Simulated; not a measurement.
# Alloy of MgO and CdO (6 of 32 Mg sites exchanged), 64 atoms

Wanted: the relaxed alloy cell and its gap (PBEsol and HSE06).

Method: density functional theory, PAW datasets, plane waves.

## (1) The system as built

64 atoms (32 O, 26 Mg, 6 Cd); a = 8.610 Å, b = 8.610 Å, c = 8.610 Å, α = 90.00°, β = 90.00°, γ = 90.00°. All atoms were shaken off their sites by about 0.02 Å along each axis.

Steps to follow: (2) PBEsol cell relaxation at the single k point (¼, ¼, ¼), on 7 threads of Arm Neoverse-V2; (3) HSE06 single point at the Γ point alone, on 7 threads of Arm Neoverse-V2.

## (2) PBEsol relaxation of the cell and the positions

in.yaml

```yaml
crystal:
  lattice:
    - [8.609752, 0.000000, 0.000000]
    - [0.000000, 8.609752, 0.000000]
    - [0.000000, 0.000000, 8.609752]
  atoms:
    - { symbol: O, position: [0.250502, 0.000357, 0.001741] }
    - { symbol: O, position: [0.251467, 0.998681, 0.500401] }
    - { symbol: O, position: [0.250984, 0.500948, 0.996450] }
    - { symbol: O, position: [0.249252, 0.500187, 0.500791] }
    - { symbol: O, position: [0.746073, 0.997809, 0.998015] }
    - { symbol: O, position: [0.746957, 0.993422, 0.495608] }
    - { symbol: O, position: [0.749821, 0.503347, 0.994240] }
    - { symbol: O, position: [0.753289, 0.498619, 0.497966] }
    - { symbol: O, position: [0.999039, 0.251492, 0.002716] }
    - { symbol: O, position: [0.000887, 0.252122, 0.498792] }
    - { symbol: O, position: [0.997592, 0.752988, 0.004441] }
    - { symbol: O, position: [0.999077, 0.752595, 0.499814] }
    - { symbol: O, position: [0.494225, 0.250295, 0.002338] }
    - { symbol: O, position: [0.499753, 0.249382, 0.500125] }
    - { symbol: O, position: [0.500862, 0.742400, 0.998453] }
    - { symbol: O, position: [0.498007, 0.752930, 0.497371] }
    - { symbol: O, position: [0.996268, 0.001114, 0.245095] }
    - { symbol: O, position: [0.002706, 0.997174, 0.750066] }
    - { symbol: O, position: [0.999470, 0.502672, 0.248677] }
    - { symbol: O, position: [0.999716, 0.501186, 0.750251] }
    - { symbol: O, position: [0.496840, 0.998263, 0.251228] }
    - { symbol: O, position: [0.500701, 0.997825, 0.748791] }
    - { symbol: O, position: [0.506522, 0.497694, 0.251300] }
    - { symbol: O, position: [0.498748, 0.501905, 0.748412] }
    - { symbol: O, position: [0.247907, 0.249568, 0.250227] }
    - { symbol: O, position: [0.248160, 0.253980, 0.745910] }
    - { symbol: O, position: [0.252088, 0.747765, 0.250487] }
    - { symbol: O, position: [0.252067, 0.751273, 0.751602] }
    - { symbol: O, position: [0.752161, 0.251018, 0.254015] }
    - { symbol: O, position: [0.750251, 0.247676, 0.747917] }
    - { symbol: O, position: [0.745834, 0.751977, 0.250088] }
    - { symbol: O, position: [0.750447, 0.753490, 0.747611] }
    - { symbol: Mg, position: [0.995674, 0.001956, 0.001838] }
    - { symbol: Mg, position: [0.998973, 0.003291, 0.502765] }
    - { symbol: Mg, position: [0.001785, 0.502592, 0.000991] }
    - { symbol: Mg, position: [0.999565, 0.498088, 0.501138] }
    - { symbol: Mg, position: [0.503597, 0.999576, 0.000426] }
    - { symbol: Mg, position: [0.498888, 0.998836, 0.497931] }
    - { symbol: Mg, position: [0.500492, 0.498913, 0.000431] }
    - { symbol: Mg, position: [0.500730, 0.500307, 0.501369] }
    - { symbol: Mg, position: [0.246443, 0.246317, 0.504982] }
    - { symbol: Mg, position: [0.245609, 0.752486, 0.999100] }
    - { symbol: Mg, position: [0.251611, 0.750080, 0.499540] }
    - { symbol: Mg, position: [0.746507, 0.251503, 0.996923] }
    - { symbol: Mg, position: [0.754284, 0.247732, 0.505306] }
    - { symbol: Mg, position: [0.751783, 0.752761, 0.498736] }
    - { symbol: Mg, position: [0.250806, 0.001382, 0.750008] }
    - { symbol: Mg, position: [0.248795, 0.502457, 0.748531] }
    - { symbol: Mg, position: [0.750363, 0.000050, 0.253008] }
    - { symbol: Mg, position: [0.751184, 0.001560, 0.749790] }
    - { symbol: Mg, position: [0.745122, 0.499440, 0.747654] }
    - { symbol: Mg, position: [0.998474, 0.248677, 0.250774] }
    - { symbol: Mg, position: [0.998812, 0.248890, 0.747766] }
    - { symbol: Mg, position: [0.000386, 0.748000, 0.748897] }
    - { symbol: Mg, position: [0.502318, 0.252585, 0.252365] }
    - { symbol: Mg, position: [0.500522, 0.252834, 0.751322] }
    - { symbol: Mg, position: [0.502122, 0.752196, 0.251144] }
    - { symbol: Mg, position: [0.501069, 0.750311, 0.749635] }
    - { symbol: Cd, position: [0.248534, 0.253683, 0.994819] }
    - { symbol: Cd, position: [0.750754, 0.744581, 0.004374] }
    - { symbol: Cd, position: [0.248945, 0.996724, 0.251954] }
    - { symbol: Cd, position: [0.253687, 0.502484, 0.252061] }
    - { symbol: Cd, position: [0.752837, 0.496330, 0.249249] }
    - { symbol: Cd, position: [0.998232, 0.748193, 0.251511] }
  symmetry: { detect: false }
kpoints:
  mp_grid: { grid: [1, 1, 1], shift: [0.25, 0.25, 0.25] }
hamiltonian:
  xc: pbesol
scf:
  occupations: { method: fermi_dirac, width: 0.01 }
relax:
  f_tol: 0.03
  max_steps: 80
  escape_saddle: false
  adjacent_minimum: "off"
  cell: { fix: [shape] }
output:
  forces: true
  eigenvalues: true
  populations: true
```

The log of this run was not kept. Its report gave:

```csv
item,value
plane waves,12797
k points,1
bands,350
electrons,572
SCF iterations of the last step,6
free energy (eV),-116836.0324
E at zero smearing (eV),-116836.0324
Fermi energy (eV),11.148
largest force (eV/Å),0.003 on atom 25
pressure (GPa),0.01
```

Run time: 70 s. Hardware: 7 threads of Arm Neoverse-V2, shared host; peak memory 1.7 GiB.

Step by step (solves on a freshly chosen basis count as rows, and their energies jump a little):

```
accepted step  energy change (eV)  largest force component (eV/Å)  SCF cycles  pressure (GPa)
            1               0.000                           2.958           8            5.80
            2              -3.170                           0.840           6            0.20
            3              -3.690                           0.142           6           -0.38
            4              -3.715                           0.018           6            0.05
            5              -3.765                           0.018           6            0.17
            6              -3.763                           0.003           6            0.01
            7              -3.763                           0.003           6            0.01
```

Largest shifts, less the median shift:

```
atom  shift (Å)      dx      dy      dz
 O31      0.205  -0.076   0.120   0.147
 O11      0.199   0.130  -0.038  -0.146
  O1      0.188  -0.013  -0.112  -0.150
  O7      0.165   0.004  -0.136  -0.092
 O19      0.161  -0.004  -0.159  -0.023
 O25      0.156   0.039  -0.009   0.151
  O3      0.148  -0.009   0.092  -0.116
 O13      0.145   0.145   0.000  -0.008
```

|  | before | after | change |
| --- | --- | --- | --- |
| a (Å) | 8.610 | 8.663 | +0.62 % |
| b (Å) | 8.610 | 8.663 | +0.62 % |
| c (Å) | 8.610 | 8.663 | +0.62 % |
| volume (Å³/atom) | 9.972 | 10.158 | +1.86 % |

Bonds in the relaxed cell, counted within a distance cut:

| pair | count | mean (Å) | spread (Å) | least | most |
| --- | --- | --- | --- | --- | --- |
| Cd–O | 36 | 2.259 | 0.052 | 2.148 | 2.327 |
| Mg–O | 156 | 2.146 | 0.054 | 2.018 | 2.306 |

Spacing of the frontier levels at the single k point (¼, ¼, ¼): 3.14 eV (9.576 to 12.721 eV).

## (3) HSE06 single point

in.yaml

```yaml
crystal:
  lattice:
    - [8.662793, 0.000000, 0.000000]
    - [0.000000, 8.662793, 0.000000]
    - [0.000000, 0.000000, 8.662793]
  atoms:
    - { symbol: O, position: [0.248553, 0.987670, 0.984028] }
    - { symbol: O, position: [0.249275, 0.998846, 0.514189] }
    - { symbol: O, position: [0.249597, 0.511808, 0.982610] }
    - { symbol: O, position: [0.249522, 0.501728, 0.514802] }
    - { symbol: O, position: [0.750007, 0.010738, 0.995643] }
    - { symbol: O, position: [0.749992, 0.001703, 0.504557] }
    - { symbol: O, position: [0.749913, 0.487864, 0.983197] }
    - { symbol: O, position: [0.750769, 0.499810, 0.513677] }
    - { symbol: O, position: [0.988574, 0.249524, 0.997860] }
    - { symbol: O, position: [0.998240, 0.250331, 0.501297] }
    - { symbol: O, position: [0.012253, 0.748924, 0.987220] }
    - { symbol: O, position: [0.001589, 0.749544, 0.511213] }
    - { symbol: O, position: [0.510555, 0.250564, 0.000975] }
    - { symbol: O, position: [0.501286, 0.250779, 0.500498] }
    - { symbol: O, position: [0.488903, 0.749721, 0.999238] }
    - { symbol: O, position: [0.498602, 0.749981, 0.502165] }
    - { symbol: O, position: [0.985279, 0.012423, 0.248182] }
    - { symbol: O, position: [0.997553, 0.001600, 0.750070] }
    - { symbol: O, position: [0.998639, 0.484590, 0.245587] }
    - { symbol: O, position: [0.999432, 0.497820, 0.749822] }
    - { symbol: O, position: [0.512020, 0.002657, 0.249053] }
    - { symbol: O, position: [0.501606, 0.000854, 0.750742] }
    - { symbol: O, position: [0.501491, 0.498995, 0.248178] }
    - { symbol: O, position: [0.500385, 0.499411, 0.750055] }
    - { symbol: O, position: [0.252057, 0.248812, 0.267214] }
    - { symbol: O, position: [0.250286, 0.249315, 0.738255] }
    - { symbol: O, position: [0.264677, 0.751495, 0.256095] }
    - { symbol: O, position: [0.251982, 0.750564, 0.746309] }
    - { symbol: O, position: [0.747682, 0.238359, 0.254524] }
    - { symbol: O, position: [0.748981, 0.248180, 0.746396] }
    - { symbol: O, position: [0.736613, 0.766135, 0.266638] }
    - { symbol: O, position: [0.748232, 0.751801, 0.738443] }
    - { symbol: Mg, position: [0.996831, 0.002551, 0.994251] }
    - { symbol: Mg, position: [0.997657, 0.002236, 0.505308] }
    - { symbol: Mg, position: [0.999810, 0.496699, 0.991226] }
    - { symbol: Mg, position: [0.000015, 0.497699, 0.507942] }
    - { symbol: Mg, position: [0.502431, 0.000348, 0.997346] }
    - { symbol: Mg, position: [0.501560, 0.000617, 0.503006] }
    - { symbol: Mg, position: [0.499977, 0.499804, 0.994411] }
    - { symbol: Mg, position: [0.499774, 0.500169, 0.505116] }
    - { symbol: Mg, position: [0.250118, 0.249849, 0.504450] }
    - { symbol: Mg, position: [0.251978, 0.749935, 0.990252] }
    - { symbol: Mg, position: [0.252391, 0.750414, 0.506692] }
    - { symbol: Mg, position: [0.749332, 0.248341, 0.996739] }
    - { symbol: Mg, position: [0.749288, 0.248349, 0.502839] }
    - { symbol: Mg, position: [0.747550, 0.752646, 0.504478] }
    - { symbol: Mg, position: [0.250135, 0.998753, 0.748060] }
    - { symbol: Mg, position: [0.250429, 0.501343, 0.747757] }
    - { symbol: Mg, position: [0.747759, 0.003952, 0.253504] }
    - { symbol: Mg, position: [0.749227, 0.002120, 0.747928] }
    - { symbol: Mg, position: [0.749349, 0.497815, 0.747663] }
    - { symbol: Mg, position: [0.993421, 0.247506, 0.253091] }
    - { symbol: Mg, position: [0.997266, 0.249328, 0.747394] }
    - { symbol: Mg, position: [0.001515, 0.750343, 0.747883] }
    - { symbol: Mg, position: [0.504825, 0.247823, 0.253173] }
    - { symbol: Mg, position: [0.501992, 0.249739, 0.747595] }
    - { symbol: Mg, position: [0.500416, 0.753629, 0.253142] }
    - { symbol: Mg, position: [0.498754, 0.750575, 0.747766] }
    - { symbol: Cd, position: [0.249745, 0.249850, 0.998651] }
    - { symbol: Cd, position: [0.749034, 0.750552, 0.999046] }
    - { symbol: Cd, position: [0.249764, 0.000147, 0.250085] }
    - { symbol: Cd, position: [0.250444, 0.500452, 0.250178] }
    - { symbol: Cd, position: [0.749411, 0.499498, 0.250779] }
    - { symbol: Cd, position: [0.999834, 0.751340, 0.250793] }
kpoints:
  mp_grid: { grid: [1, 1, 1] }
hamiltonian:
  xc: hse06
scf:
  occupations: { method: fermi_dirac, width: 0.01 }
output:
  forces: true
  eigenvalues: true
  populations: true
  eigenstates: { kpoints: [[0, 0, 0]], e_range: [-6.0, 6.0], localisation: true }
```

The log of this run was not kept. Its report gave:

```
                   item             value
            plane waves             12797
               k points                 1
                  bands               350
              electrons               572
         SCF iterations                14
   outer exchange loops                 2
       free energy (eV)      -117797.8143
E at zero smearing (eV)      -117797.8143
      Fermi energy (eV)            10.701
   largest force (eV/Å)  0.140 on atom 42
```

Wall time 3.3 min (7 threads of Arm Neoverse-V2, shared host); peak memory 4.4 GiB.

Spacing of the frontier levels at the Γ point alone: 3.64 eV (8.879 to 12.523 eV).

The states next to the gap (eigenstates.tsv), from the top filled level:

```csv
level (eV),spin,filling,atoms sharing it,main element,its share,largest atom
0.00,both,2.00,11.3,O,0.75,O23 (0.14)
3.64,both,0.00,48.1,O,0.50,–
```

The largest force by HSE06 is 0.14 eV/Å, on Mg42: the geometry is not this level's minimum.

## (4) Outcome

| level | time | k points | top filled to lowest empty (eV) |
| --- | --- | --- | --- |
| PBEsol, relaxation | 70 s (7 CPU threads) | (¼, ¼, ¼) | 3.14 |
| HSE06 | 3.3 min (7 CPU threads) | Γ | 3.64 |

```
     quantity                                                                      value
   relaxation                                           7 recorded steps, 3.76 eV gained
largest shift                                                               0.20 Å (O31)
 relaxed cell  a = 8.663 Å, b = 8.663 Å, c = 8.663 Å, α = 90.00°, β = 90.00°, γ = 90.00°
   mean bonds                                                   Cd–O 2.259, Mg–O 2.146 Å
```

**Reading.** Relaxation gains 3.76 eV, with shifts up to 0.20 Å (O31), while the volume changes by +1.9 %. The mean lengths of the listed bonds run from Mg–O 2.15 Å to Cd–O 2.26 Å. Rows on different k points differ by sampling as well as by level. With one k point the spacing samples only the states that fold onto it, so it can exceed the gap over the zone.
